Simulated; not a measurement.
# ZrSi3N3: from a guess to a relaxed structure, part 2 of 3

Aim: relax a trial structure of ZrSi3N3 and see where it ends.

DFT PBE, scalar-relativistic, plane waves, PAW. The steps go on from the part before.

### 3 Coarse relaxation

Changes to input.yaml since step 2:

```diff
@@ -26 +26,6 @@
   eigenvalues: true
+relax:
+  adjacent_minimum: "off"
+  f_tol: 0.04
+  max_steps: 70
+  cell: { stress_tol: 0.4 }
```

On the command line:

```
$ dft run input.yaml --threads 1 --pin off --max-ram 2560MiB --backend cpu --events-out ev --progress --plain --runs-dir out
```

The program printed:

```text
Warning: RAYON_NUM_THREADS=1 ignored (pool sized by the plan → 1); use --threads N
Engine: dft, aarch64-unknown-linux-gnu
Pseudopotentials: kind: paw
Pseudopotential: Zr, paw, valence charge 12, recommended cutoff 420 eV (normal), Zr.paw
Pseudopotential: Si, paw, valence charge 4, recommended cutoff 420 eV (normal), Si.paw
Pseudopotential: N, paw, valence charge 5, recommended cutoff 420 eV (normal), N.paw
Functional definition: PBE
  parameter kappa = 0.804
  parameter beta = 0.06672455060314922
  exchange = pbe_x(kappa = kappa, mu = beta*pi^2/3)
  correlation = pbe_c(beta = beta)
Crystal: 7 atoms, lattice volume = 76.368 Å³
Basis set: ecut = 420 eV, 1497 PW (Γ), exchange–correlation on 48×48×90 points (8 copies of the dense FFT grid, shifted against one another)
Bands: 27, of which v1, the nominal top of the filled ones, is band 20 counted from 1 (19 counted from 0)
Symmetry: 8 space group operations
Space group: P4mm (ITA 99), of the structure as read, at distance tolerance 4.2e-5 Å
k-points: 30 of 144 (time reversal used)
Non-local potential: Zr, projectors of the file, l = 0: 3, l = 1: 2, l = 2: 2, l = 3: 2
Non-local potential: Si, projectors of the file, l = 0: 2, l = 1: 2, l = 2: 2
Non-local potential: N, projectors of the file, l = 0: 2, l = 1: 2, l = 2: 1
PAW form: soft (Blöchl's): semilocal exchange-correlation on the pseudo side does not see the compensation charge
PAW one-centre angular grid: Zr, 590 points (default); XC on 64 Gauss nodes
PAW one-centre angular grid: Si, 110 points (default); XC on 64 Gauss nodes
PAW one-centre angular grid: N, 110 points (default); XC on 64 Gauss nodes
Initial density: superposition of atomic densities (neutral atoms: chi_scale 0, normalization atom), corrected by the library's trained network
Initial wavefunctions: pseudopotential atomic-orbital guess
Functional: x = pbe(κ = 0.804, μ = 0.2195149727645171), c = pbe(β = 0.06672455060314922)
SCF iter   1: F=—  HF=-7160.536381 eV  |F-HF|=—  |Δ(HF+E_count)|=         —  Δρ=1.37e-1  dr2=4.90e1  ethr=1.77e-3  ⟨swp⟩=7.6  Hψ=4903  notcnv=0
preconditioner: auto → LDOS  [metal: Δε(μ)=0.100 eV  Ē_g=14.030 eV  σ=0.100 eV  W_gap=0.45  n_scr=16 (ndim 8)  ℏωp=25.8 eV  f_vac=0.128  D(μ)=3.03/eV (n_scr^D=20)  β→1.0]
SCF iter   2: F=—  HF=-7177.931058 eV  |F-HF|=—  |Δ(HF+E_count)|=    1.74e1  Δρ=2.71e-1  dr2=1.61e2  ethr=1.77e-3  ⟨swp⟩=5.7  Hψ=2873  notcnv=0  defer=56  recentre
SCF iter   3: F=—  HF=-7153.948006 eV  |F-HF|=—  |Δ(HF+E_count)|=    2.40e1  Δρ=3.72e-2  dr2=3.00e0  ethr=1.77e-3  ⟨swp⟩=4.3  Hψ=2551  notcnv=0  defer=75
SCF iter   4: F=—  HF=-7153.439108 eV  |F-HF|=—  |Δ(HF+E_count)|=   5.09e-1  Δρ=1.85e-2  dr2=3.55e-1  ethr=1.77e-3  ⟨swp⟩=3.3  Hψ=1738  notcnv=0  defer=55
SCF iter   5: F=—  HF=-7153.432984 eV  |F-HF|=—  |Δ(HF+E_count)|=   6.12e-3  Δρ=5.06e-3  dr2=2.85e-2  ethr=9.10e-4  ⟨swp⟩=2.0  Hψ=964  notcnv=0  defer=55
SCF iter   6: F=—  HF=-7153.436911 eV  |F-HF|=—  |Δ(HF+E_count)|=   3.93e-3  Δρ=3.27e-3  dr2=1.29e-2  ethr=7.31e-5  ⟨swp⟩=2.5  Hψ=1122  notcnv=0  defer=55
SCF iter   7: F=—  HF=-7153.435921 eV  |F-HF|=—  |Δ(HF+E_count)|=   9.90e-4  Δρ=1.69e-3  dr2=2.39e-3  ethr=3.31e-5  ⟨swp⟩=1.6  Hψ=846  notcnv=0  defer=55
SCF iter   8: F=—  HF=-7153.435790 eV  |F-HF|=—  |Δ(HF+E_count)|=   1.32e-4  Δρ=5.98e-4  dr2=3.77e-4  ethr=6.12e-6  ⟨swp⟩=1.9  Hψ=925  notcnv=0  defer=55
SCF iter   9: F=—  HF=-7153.435765 eV  |F-HF|=—  |Δ(HF+E_count)|=   2.40e-5  Δρ=1.39e-4  dr2=1.20e-5  ethr=9.66e-7  ⟨swp⟩=2.1  Hψ=1088  notcnv=0  defer=55
SCF iter  10: F=—  HF=-7153.436019 eV  |F-HF|=—  |Δ(HF+E_count)|=   2.53e-4  Δρ=4.71e-5  dr2=1.94e-6  ethr=3.09e-8  ⟨swp⟩=2.0  Hψ=1302  notcnv=0  defer=55
SCF iter  11: F=—  HF=-7153.436019 eV  |F-HF|=—  |Δ(HF+E_count)|=   2.62e-8  Δρ=1.25e-5  dr2=2.02e-7  ethr=4.97e-9  ⟨swp⟩=2.6  Hψ=1345  notcnv=0  defer=55
SCF iter  12: F=-7153.436019 eV  HF=-7153.436019 eV  |F-HF|=2.22e-8  |Δ(HF+E_count)|=   3.71e-8  Δρ=5.12e-6  dr2=3.02e-8  ethr=2.56e-10  ⟨swp⟩=14.0  Hψ=4974  notcnv=0
SCF 1 converged in 12 iterations: F = -7153.436019 eV  dr2 = 3.02e-8
relax step   1: F+E_penalty+E_count = -7153.43601867 eV  Δ(F+E_penalty+E_count) = +0.000e0 eV  max|allowed force component| = 1.204e2 eV/Å  Δτ_max = 0.0000 Å  P = +357.268 GPa  Ω = 76.368 Å³  (12 SCF iters, dr2 threshold 1.00e-7 eV, accepted)
Crystal: 7 atoms, lattice volume = 86.084 Å³
Basis set: ecut = 420 eV, 1701 PW (Γ), exchange–correlation on 48×48×90 points (8 copies of the dense FFT grid, shifted against one another)
Initial density: handed on by an earlier stage of this run
Initial wavefunctions: those handed on with the density
SCF iter   1: F=—  HF=-7214.938119 eV  |F-HF|=—  |Δ(HF+E_count)|=         —  Δρ=1.49e-1  dr2=3.68e1  ethr=3.10e-3  ⟨swp⟩=8.4  Hψ=4695  notcnv=0
preconditioner: auto → LDOS  [metal: Δε(μ)=0.031 eV  Ē_g=9.759 eV  σ=0.100 eV  W_gap=0.17  n_scr=16 (ndim 8)  ℏωp=22.3 eV  f_vac=0.100  D(μ)=2.66/eV (n_scr^D=16)  β→1.0]
SCF iter   2: F=—  HF=-7231.788023 eV  |F-HF|=—  |Δ(HF+E_count)|=    1.68e1  Δρ=2.48e-1  dr2=1.60e2  ethr=3.10e-3  ⟨swp⟩=6.0  Hψ=3170  notcnv=0  defer=48  recentre
SCF iter   3: F=—  HF=-7209.409532 eV  |F-HF|=—  |Δ(HF+E_count)|=    2.24e1  Δρ=5.51e-2  dr2=7.06e0  ethr=3.10e-3  ⟨swp⟩=4.1  Hψ=2425  notcnv=0  defer=58
SCF iter   4: F=—  HF=-7209.197085 eV  |F-HF|=—  |Δ(HF+E_count)|=   2.12e-1  Δρ=6.67e-2  dr2=9.59e0  ethr=3.10e-3  ⟨swp⟩=3.1  Hψ=1782  notcnv=0  defer=54
SCF iter   5: F=—  HF=-7208.778143 eV  |F-HF|=—  |Δ(HF+E_count)|=   4.19e-1  Δρ=1.58e-2  dr2=6.96e-1  ethr=3.10e-3  ⟨swp⟩=2.1  Hψ=1259  notcnv=0  defer=51
SCF iter   6: F=—  HF=-7208.718313 eV  |F-HF|=—  |Δ(HF+E_count)|=   5.98e-2  Δρ=1.28e-2  dr2=1.52e-1  ethr=1.79e-3  ⟨swp⟩=2.1  Hψ=908  notcnv=0  defer=50
SCF iter   7: F=—  HF=-7208.706035 eV  |F-HF|=—  |Δ(HF+E_count)|=   1.23e-2  Δρ=3.76e-3  dr2=1.92e-2  ethr=3.89e-4  ⟨swp⟩=1.3  Hψ=941  notcnv=0  defer=49
SCF iter   8: F=—  HF=-7208.704844 eV  |F-HF|=—  |Δ(HF+E_count)|=   1.19e-3  Δρ=3.26e-3  dr2=2.95e-2  ethr=4.92e-5  ⟨swp⟩=1.9  Hψ=935  notcnv=0  defer=48
SCF iter   9: F=—  HF=-7208.704061 eV  |F-HF|=—  |Δ(HF+E_count)|=   7.83e-4  Δρ=3.05e-3  dr2=2.13e-2  ethr=4.92e-5  ⟨swp⟩=1.0  Hψ=760  notcnv=0  defer=48
SCF iter  10: F=—  HF=-7208.703233 eV  |F-HF|=—  |Δ(HF+E_count)|=   8.28e-4  Δρ=3.90e-4  dr2=1.27e-4  ethr=4.92e-5  ⟨swp⟩=1.0  Hψ=760  notcnv=0  defer=48
SCF iter  11: F=—  HF=-7208.703176 eV  |F-HF|=—  |Δ(HF+E_count)|=   5.74e-5  Δρ=9.90e-5  dr2=1.75e-5  ethr=3.25e-7  ⟨swp⟩=2.2  Hψ=1168  notcnv=0  defer=48
SCF iter  12: F=—  HF=-7208.703175 eV  |F-HF|=—  |Δ(HF+E_count)|=   1.38e-6  Δρ=3.95e-5  dr2=1.23e-6  ethr=4.49e-8  ⟨swp⟩=2.3  Hψ=1240  notcnv=0  defer=48
SCF iter  13: F=-7208.703174 eV  HF=-7208.703175 eV  |F-HF|=8.57e-8  |Δ(HF+E_count)|=   3.99e-8  Δρ=1.10e-5  dr2=1.34e-7  ethr=1.79e-9  ⟨swp⟩=13.1  Hψ=4298  notcnv=0
SCF 2 converged in 13 iterations: F = -7208.703174 eV  dr2 = 1.34e-7
relax step   2: F+E_penalty+E_count = -7208.70317447 eV  Δ(F+E_penalty+E_count) = -5.527e1 eV  max|allowed force component| = 3.538e1 eV/Å  Δτ_max = 0.1617 Å  P = +153.460 GPa  Ω = 86.084 Å³  energy of the carried Pulay correction = -3.025e-2 eV  (13 SCF iters, dr2 threshold 7.00e-7 eV, accepted)
Crystal: 7 atoms, lattice volume = 97.590 Å³
Basis set: ecut = 420 eV, 1887 PW (Γ), exchange–correlation on 48×48×90 points (8 copies of the dense FFT grid, shifted against one another)
SCF iter   1: F=—  HF=-7228.639138 eV  |F-HF|=—  |Δ(HF+E_count)|=         —  Δρ=8.89e-2  dr2=2.08e1  ethr=3.10e-3  ⟨swp⟩=8.4  Hψ=4264  notcnv=0
preconditioner: auto → LDOS  [metal: Δε(μ)=0.075 eV  Ē_g=9.552 eV  σ=0.100 eV  W_gap=0.37  n_scr=20 (ndim 8)  ℏωp=20.9 eV  f_vac=0.110  D(μ)=1.56/eV (n_scr^D=6)  β→1.0]
SCF iter   2: F=—  HF=-7267.059364 eV  |F-HF|=—  |Δ(HF+E_count)|=    3.84e1  Δρ=2.74e-1  dr2=2.39e2  ethr=3.10e-3  ⟨swp⟩=6.3  Hψ=3115  notcnv=0  defer=60  recentre
SCF iter   3: F=—  HF=-7225.525451 eV  |F-HF|=—  |Δ(HF+E_count)|=    4.15e1  Δρ=1.95e-2  dr2=9.09e-1  ethr=3.10e-3  ⟨swp⟩=4.0  Hψ=2518  notcnv=0  defer=55
SCF iter   4: F=—  HF=-7225.405934 eV  |F-HF|=—  |Δ(HF+E_count)|=   1.20e-1  Δρ=2.87e-2  dr2=1.68e0  ethr=2.33e-3  ⟨swp⟩=3.8  Hψ=1649  notcnv=0  defer=39
SCF iter   5: F=—  HF=-7225.748439 eV  |F-HF|=—  |Δ(HF+E_count)|=   3.43e-1  Δρ=4.81e-2  dr2=5.53e0  ethr=2.33e-3  ⟨swp⟩=2.7  Hψ=1396  notcnv=0  defer=39  recentre
SCF iter   6: F=—  HF=-7225.324741 eV  |F-HF|=—  |Δ(HF+E_count)|=   4.24e-1  Δρ=3.29e-3  dr2=3.04e-2  ethr=2.33e-3  ⟨swp⟩=2.1  Hψ=1228  notcnv=0  defer=39
SCF iter   7: F=—  HF=-7225.321822 eV  |F-HF|=—  |Δ(HF+E_count)|=   2.92e-3  Δρ=3.41e-3  dr2=1.50e-2  ethr=7.80e-5  ⟨swp⟩=2.3  Hψ=1110  notcnv=0  defer=39
SCF iter   8: F=—  HF=-7225.321500 eV  |F-HF|=—  |Δ(HF+E_count)|=   3.23e-4  Δρ=2.09e-3  dr2=1.45e-2  ethr=3.86e-5  ⟨swp⟩=2.0  Hψ=825  notcnv=0  defer=39
SCF iter   9: F=—  HF=-7225.321094 eV  |F-HF|=—  |Δ(HF+E_count)|=   4.06e-4  Δρ=1.28e-3  dr2=5.33e-3  ethr=3.72e-5  ⟨swp⟩=1.0  Hψ=771  notcnv=0  defer=39
SCF iter  10: F=—  HF=-7225.320862 eV  |F-HF|=—  |Δ(HF+E_count)|=   2.31e-4  Δρ=1.95e-4  dr2=1.26e-4  ethr=1.37e-5  ⟨swp⟩=1.0  Hψ=771  notcnv=0  defer=39
SCF iter  11: F=—  HF=-7225.320160 eV  |F-HF|=—  |Δ(HF+E_count)|=   7.03e-4  Δρ=1.29e-4  dr2=5.02e-5  ethr=3.23e-7  ⟨swp⟩=1.4  Hψ=874  notcnv=0  defer=39
SCF iter  12: F=—  HF=-7225.320158 eV  |F-HF|=—  |Δ(HF+E_count)|=   1.61e-6  Δρ=2.59e-5  dr2=1.74e-6  ethr=1.29e-7  ⟨swp⟩=1.0  Hψ=772  notcnv=0  defer=39
SCF iter  13: F=-7225.320158 eV  HF=-7225.320158 eV  |F-HF|=1.05e-8  |Δ(HF+E_count)|=   1.12e-8  Δρ=3.62e-6  dr2=2.14e-8  ethr=1.79e-9  ⟨swp⟩=13.2  Hψ=4246  notcnv=0
SCF 3 converged in 13 iterations: F = -7225.320158 eV  dr2 = 2.14e-8
relax step   3: F+E_penalty+E_count = -7225.32015800 eV  Δ(F+E_penalty+E_count) = -1.662e1 eV  max|allowed force component| = 1.911e1 eV/Å  Δτ_max = 0.1283 Å  P = +80.023 GPa  Ω = 97.590 Å³  energy of the carried Pulay correction = -6.174e-2 eV  (13 SCF iters, dr2 threshold 7.00e-7 eV, accepted)
[... from here on, the SCF cycles and remarks between the steps are left out ...]
relax step   4: F+E_penalty+E_count = -7234.97438380 eV  Δ(F+E_penalty+E_count) = -9.654e0 eV  max|allowed force component| = 1.157e1 eV/Å  Δτ_max = 0.1950 Å  P = +38.485 GPa  Ω = 106.688 Å³  energy of the carried Pulay correction = -8.389e-2 eV  (10 SCF iters, dr2 threshold 7.00e-7 eV, accepted)
relax step   5: F+E_penalty+E_count = -7239.34740752 eV  Δ(F+E_penalty+E_count) = -4.373e0 eV  max|allowed force component| = 8.885e0 eV/Å  Δτ_max = 0.2000 Å  P = +18.713 GPa  Ω = 113.558 Å³  energy of the carried Pulay correction = -9.924e-2 eV  (10 SCF iters, dr2 threshold 7.00e-7 eV, accepted)
relax step   6: F+E_penalty+E_count = -7241.74872639 eV  Δ(F+E_penalty+E_count) = -2.401e0 eV  max|allowed force component| = 7.029e0 eV/Å  Δτ_max = 0.2000 Å  P = +7.802 GPa  Ω = 118.413 Å³  energy of the carried Pulay correction = -1.095e-1 eV  (9 SCF iters, dr2 threshold 7.00e-7 eV, accepted)
relax step   7: F+E_penalty+E_count = -7243.10370661 eV  Δ(F+E_penalty+E_count) = -1.355e0 eV  max|allowed force component| = 1.784e0 eV/Å  Δτ_max = 0.1948 Å  P = +3.862 GPa  Ω = 120.812 Å³  energy of the carried Pulay correction = -1.143e-1 eV  (8 SCF iters, dr2 threshold 7.00e-7 eV, accepted)
relax step   8: F+E_penalty+E_count = -7243.64825902 eV  Δ(F+E_penalty+E_count) = -5.446e-1 eV  max|allowed force component| = 9.825e-1 eV/Å  Δτ_max = 0.0972 Å  P = +1.391 GPa  Ω = 120.548 Å³  energy of the carried Pulay correction = -1.138e-1 eV  (7 SCF iters, dr2 threshold 7.00e-7 eV, accepted)
relax step   9: F+E_penalty+E_count = -7243.73572239 eV  Δ(F+E_penalty+E_count) = -8.746e-2 eV  max|allowed force component| = 7.148e-1 eV/Å  Δτ_max = 0.0350 Å  P = +2.560 GPa  Ω = 117.735 Å³  energy of the carried Pulay correction = -1.081e-1 eV  (7 SCF iters, dr2 threshold 7.00e-7 eV, accepted)
relax step  10: F+E_penalty+E_count = -7243.76956343 eV  Δ(F+E_penalty+E_count) = -3.384e-2 eV  max|allowed force component| = 5.355e-1 eV/Å  Δτ_max = 0.0465 Å  P = +0.097 GPa  Ω = 118.987 Å³  energy of the carried Pulay correction = -1.106e-1 eV  (7 SCF iters, dr2 threshold 7.00e-7 eV, accepted)
relax step  11: F+E_penalty+E_count = -7243.77803540 eV  Δ(F+E_penalty+E_count) = -8.472e-3 eV  max|allowed force component| = 1.980e-1 eV/Å  Δτ_max = 0.0195 Å  P = -0.360 GPa  Ω = 119.709 Å³  energy of the carried Pulay correction = -1.121e-1 eV  (6 SCF iters, dr2 threshold 7.00e-7 eV, accepted)
relax step  12: F+E_penalty+E_count = -7243.77961439 eV  Δ(F+E_penalty+E_count) = -1.579e-3 eV  max|allowed force component| = 1.745e-2 eV/Å  Δτ_max = 0.0034 Å  P = +0.052 GPa  Ω = 119.328 Å³  energy of the carried Pulay correction = -1.113e-1 eV  (5 SCF iters, dr2 threshold 7.00e-7 eV, accepted)
relax step  13: F+E_penalty+E_count = -7244.42058784 eV  Δ(F+E_penalty+E_count) = -6.410e-1 eV  max|allowed force component| = 1.323e-1 eV/Å  Δτ_max = 0.0000 Å  P = +4.801 GPa  Ω = 119.328 Å³  stress off target by 4.93e0 GPa  SCF on the basis re-selected at this cell (its energy is not comparable with the rows above)  (8 SCF iters)
relax step  14: F+E_penalty+E_count = -7244.49916353 eV  Δ(F+E_penalty+E_count) = -7.858e-2 eV  max|allowed force component| = 2.361e-1 eV/Å  Δτ_max = 0.0166 Å  P = -0.102 GPa  Ω = 127.149 Å³  energy of the carried Pulay correction = -1.498e-2 eV  (7 SCF iters, dr2 threshold 7.00e-7 eV, accepted)
relax step  15: F+E_penalty+E_count = -7244.50598021 eV  Δ(F+E_penalty+E_count) = -6.817e-3 eV  max|allowed force component| = 6.807e-2 eV/Å  Δτ_max = 0.0096 Å  P = +0.209 GPa  Ω = 126.104 Å³  energy of the carried Pulay correction = -1.246e-2 eV  (5 SCF iters, dr2 threshold 7.00e-7 eV, accepted)
relax step  16: F+E_penalty+E_count = -7244.50549709 eV  Δ(F+E_penalty+E_count) = +4.831e-4 eV  max|allowed force component| = 1.301e-2 eV/Å  Δτ_max = 0.0021 Å  P = +0.008 GPa  Ω = 126.580 Å³  energy of the carried Pulay correction = -1.357e-2 eV  (5 SCF iters, dr2 threshold 2.90e-7 eV, accepted)
Basis set: ecut = 420 eV, 2465 PW (Γ), exchange–correlation on 60×60×100 points (8 copies of the dense FFT grid, shifted against one another)
iter 1 solved again at ethr=2.53e-6 eV; its pass at ethr=3.10e-3 eV (dr2=9.88e-4 eV) is discarded
SCF iter   1: F=—  HF=-7244.520275 eV  |F-HF|=—  |Δ(HF+E_count)|=         —  Δρ=2.89e-4  dr2=2.31e-5  ethr=2.53e-6  ⟨swp⟩=3.0  Hψ=6097  notcnv=0
preconditioner: auto → LDOS  [metal: Δε(μ)=0.005 eV  Ē_g=8.918 eV  σ=0.100 eV  W_gap=0.03  n_scr=20 (ndim 8)  ℏωp=18.4 eV  f_vac=0.109  D(μ)=2.91/eV (n_scr^D=16)  β→1.0]
SCF iter   2: F=—  HF=-7244.520347 eV  |F-HF|=—  |Δ(HF+E_count)|=   7.24e-5  Δρ=1.30e-4  dr2=2.23e-5  ethr=5.93e-8  ⟨swp⟩=2.0  Hψ=1282  notcnv=0
SCF iter   3: F=—  HF=-7244.520343 eV  |F-HF|=—  |Δ(HF+E_count)|=   4.27e-6  Δρ=3.17e-5  dr2=1.21e-6  ethr=5.71e-8  ⟨swp⟩=2.0  Hψ=1206  notcnv=0
SCF iter   4: F=—  HF=-7244.520342 eV  |F-HF|=—  |Δ(HF+E_count)|=   1.41e-6  Δρ=7.64e-6  dr2=5.69e-8  ethr=3.09e-9  ⟨swp⟩=2.0  Hψ=1201  notcnv=0
SCF iter   5: F=—  HF=-7244.520342 eV  |F-HF|=—  |Δ(HF+E_count)|=   2.23e-8  Δρ=3.19e-6  dr2=1.77e-8  ethr=1.46e-10  ⟨swp⟩=2.0  Hψ=1111  notcnv=0
SCF iter   6: F=-7244.520342 eV  HF=-7244.520342 eV  |F-HF|=1.42e-9  |Δ(HF+E_count)|=   1.98e-9  Δρ=1.27e-6  dr2=2.49e-9  ethr=1.15e-11  ⟨swp⟩=3.9  Hψ=3331  notcnv=0
SCF 17 converged in 6 iterations: F = -7244.520342 eV  dr2 = 2.49e-9
relax step  17: F+E_penalty+E_count = -7244.52034170 eV  Δ(F+E_penalty+E_count) = -1.484e-2 eV  max|allowed force component| = 1.270e-2 eV/Å  Δτ_max = 0.0000 Å  P = +0.032 GPa  Ω = 126.580 Å³  stress off target by 8.10e-2 GPa  SCF on the basis re-selected at this cell (its energy is not comparable with the rows above)  (6 SCF iters)
basis re-selected at this cell: Δ(F+E_penalty+E_count) = -1.484e-2 eV, ΔP = +0.024 GPa vs the last step (what re-selecting the basis moved, of the pressure what is left beyond the Pulay correction that the steps carried, after the strain that the cell walked since its last selection, with what the two solves' SCF thresholds leave and, on support functions, any second-order correction that the steps lacked; it is no measure of the basis error at this ecutwfc). The dense FFT grid was sized anew with the basis: this SCF ran on 30×30×50 points, the steps before it on 27×27×50, so part of this shift can come from that change (see relax.cell in the input reference). This SCF's stress stands 8.10e-2 GPa from its target on what of the cell is left free (relax.cell.stress_tol is 4.00e-1 GPa) and its largest allowed force component is 1.27e-2 eV/Å (relax.f_tol is 4.00e-2 eV/Å): within both
SCF converged after 6 iterations
Free energy (F): -7244.520342 eV
Harris-Foulkes:  -7244.520342 eV  (|F-HF|=1.42e-9)
Internal energy: -7244.505802 eV  (E = F + TS)
E sigma→0 (E₀):  -7244.513072 eV
Entropy (-TS):   -0.014540 eV (-2.077 meV/atom)
Fermi energy:    5.426472 eV
--- Per-component energies (eV) ---
  E_band       = -216.321849
  E_kinetic    = 845.597041
  E_local      = -2502.396042  (includes V_loc(G=0)·N_el)
  E_nonlocal   = 292.395189
  E_hartree    = 925.176222
  E_xc         = -507.222640
  E_vxc        = -559.462369  (∫ρ·V_xc dr)
  E_paw        = -4872.254296  (= ΣΔE_a)
  E_vpaw       = -142.809892  (= ΣTr[D̂ρ^β])
  E_aug_tail   = 0.000330  (compensation charges beyond the density's cutoff)
  E_ewald      = -1425.801606
  E_smearing   = -0.014540  (= −TS)
  E_closure    = 0.000000  (closes the sum)
  Σ components = -7244.520342   (vs F -7244.520342, Δ=0.00e0)
--- Forces (eV/Å), atoms counted from 1 ---
  atom   1  Zr     0.00000000     0.00000000    -0.01231017
  atom   2  Si    -0.00000000    -0.00000000     0.01270005
  atom   3  Si     0.00000000     0.00000000     0.01270005
  atom   4  Si     0.00000000     0.00000000    -0.00650425
  atom   5  N     -0.00000000    -0.00000000    -0.00881459
  atom   6  N      0.00000000     0.00000000    -0.00881459
  atom   7  N      0.00000000     0.00000000     0.01104742
  max |Σ_I F_I| component: 3.92e-6 eV/Å
--- Stress (GPa, compression-positive) ---
        0.081036       0.000000      -0.000000
        0.000000       0.081036       0.000000
       -0.000000       0.000000      -0.064721
  P = ⅓ Tr σ = 0.0325 GPa (0.325 kbar)
--- Band table (eV; the first three rows and the last of 30) ---
  k-point 0: bands = ["-42.8192", "-21.1041", "-20.8466", "-20.8466", "-9.6031", "-8.2717", "-8.0917", "-4.6822", "-0.0127", "0.6288", "0.9231", "0.9231", "2.0185", "2.8127", "2.8127", "3.9612", "4.7158", "4.7158", "5.1662", "5.1662", "5.4293", "7.1007", "8.3606", "9.8561", "9.8561", "10.4922", "10.9623"]
  k-point 1: bands = ["-42.8192", "-21.1042", "-20.8466", "-20.8466", "-9.5722", "-8.2716", "-8.1412", "-4.6862", "0.1739", "0.6224", "0.8718", "0.8718", "1.8378", "3.0498", "3.0498", "3.9830", "4.5228", "4.5228", "5.0824", "5.0824", "5.5578", "6.8308", "8.3634", "9.8936", "9.8936", "10.3762", "11.1255"]
  k-point 2: bands = ["-42.8192", "-21.1043", "-20.8466", "-20.8466", "-9.5394", "-8.2716", "-8.1926", "-4.6901", "0.4098", "0.6160", "0.8255", "0.8255", "1.6106", "3.3933", "3.3933", "4.0048", "4.1823", "4.1823", "5.0401", "5.0401", "5.6719", "6.6251", "8.3663", "9.9199", "9.9199", "10.1266", "11.3064"]
  k-point 29: bands = ["-42.8148", "-21.0834", "-20.9371", "-20.9371", "-8.5434", "-8.5434", "-8.0124", "-3.0220", "-1.4450", "-1.4450", "0.4147", "1.4772", "2.1236", "2.3789", "2.3789", "2.7879", "3.6834", "3.7572", "3.7572", "5.8103", "7.0617", "8.8128", "8.8128", "9.5067", "10.6748", "10.6748", "10.7522"]
--- Relaxed structure (15 steps of the walk, 15 accepted, 2 SCFs on fresh bases) ---
  F+E_penalty+E_count = -7244.52034170 eV   max|allowed force component| = 1.270e-2 eV/Å   (the final SCF, on the basis selected at the relaxed cell)
  cell:  # Å, volume = 126.5797 Å³
    - [4.148880780829572, 1.2699367479384123e-33, -2.381131402384523e-34]
    - [2.5398734958768246e-33, 4.148880780829572, 0.0]
    - [-4.252345163035562e-34, 0.0, 7.35363527964543]
  atoms:
    - { symbol: Zr, position: [2.8250387439593138e-33, 1.616333083092961e-82, 0.20665489918959512] }
    - { symbol: Si, position: [0.5, 2.1382117680737565e-50, 0.8706620778585273] }
    - { symbol: Si, position: [-1.0508455693369982e-33, 0.5, 0.8706620778585273] }
    - { symbol: Si, position: [-2.0989865759078036e-33, -1.1118724393250942e-82, 0.6927940490245489] }
    - { symbol: N, position: [0.5, 2.1382117680737565e-50, 0.09730048069081067] }
    - { symbol: N, position: [2.1366045852921185e-33, 0.5, 0.09730048069081067] }
    - { symbol: N, position: [1.8612309218252396e-33, 6.177069107361635e-83, 0.4720339046871802] }
```

Wall time 2.8 min (1 thread of Arm Neoverse V1, shared host); peak memory 0.4 GiB.

Step by step:

| step | energy from step 1 (eV/cell) | largest force component (eV/Å) | pressure (GPa) | volume (Å³) |
| --- | --- | --- | --- | --- |
| 1 | 0.0000 | 120.3576 | 357.27 | 76.37 |
| 2 | -55.2672 | 35.3794 | 153.46 | 86.08 |
| 3 | -71.8841 | 19.1135 | 80.02 | 97.59 |
| 4 | -81.5384 | 11.5720 | 38.48 | 106.69 |
| 5 | -85.9114 | 8.8848 | 18.71 | 113.56 |
| 6 | -88.3127 | 7.0289 | 7.80 | 118.41 |
| 7 | -89.6677 | 1.7844 | 3.86 | 120.81 |
| 8 | -90.2122 | 0.9825 | 1.39 | 120.55 |
| 9 | -90.2997 | 0.7148 | 2.56 | 117.74 |
| 10 | -90.3335 | 0.5355 | 0.10 | 118.99 |
| 11 | -90.3420 | 0.1980 | -0.36 | 119.71 |
| 12 | -90.3436 | 0.0174 | 0.05 | 119.33 |
| 13 | -90.9846 | 0.1323 | 4.80 | 119.33 |
| 14 | -91.0631 | 0.2361 | -0.10 | 127.15 |
| 15 | -91.0700 | 0.0681 | 0.21 | 126.10 |
| 16 | -91.0695 | 0.0130 | 0.01 | 126.58 |
| 17 | -91.0843 | 0.0127 | 0.03 | 126.58 |

Step 1 is the start. Steps 13, 17 each repeat the geometry before them on a plane-wave basis chosen anew, so the energy can jump there without any move.

|  | before | after | change |
| --- | --- | --- | --- |
| a (Å) | 3.497 | 4.149 | +18.6 % |
| b (Å) | 3.497 | 4.149 | +18.6 % |
| c (Å) | 6.245 | 7.354 | +17.8 % |
| volume (Å³/atom) | 10.91 | 18.08 | +65.8 % |
| shortest distance (Å) | 1.041 | 1.623 | +55.9 % |
| space group (0.01 Å) | P4mm | P4mm | same |

Forces and stress were held to the start's 8 operations: a distortion of lower symmetry was not tested.

(Part 2 of 3 ends here.)
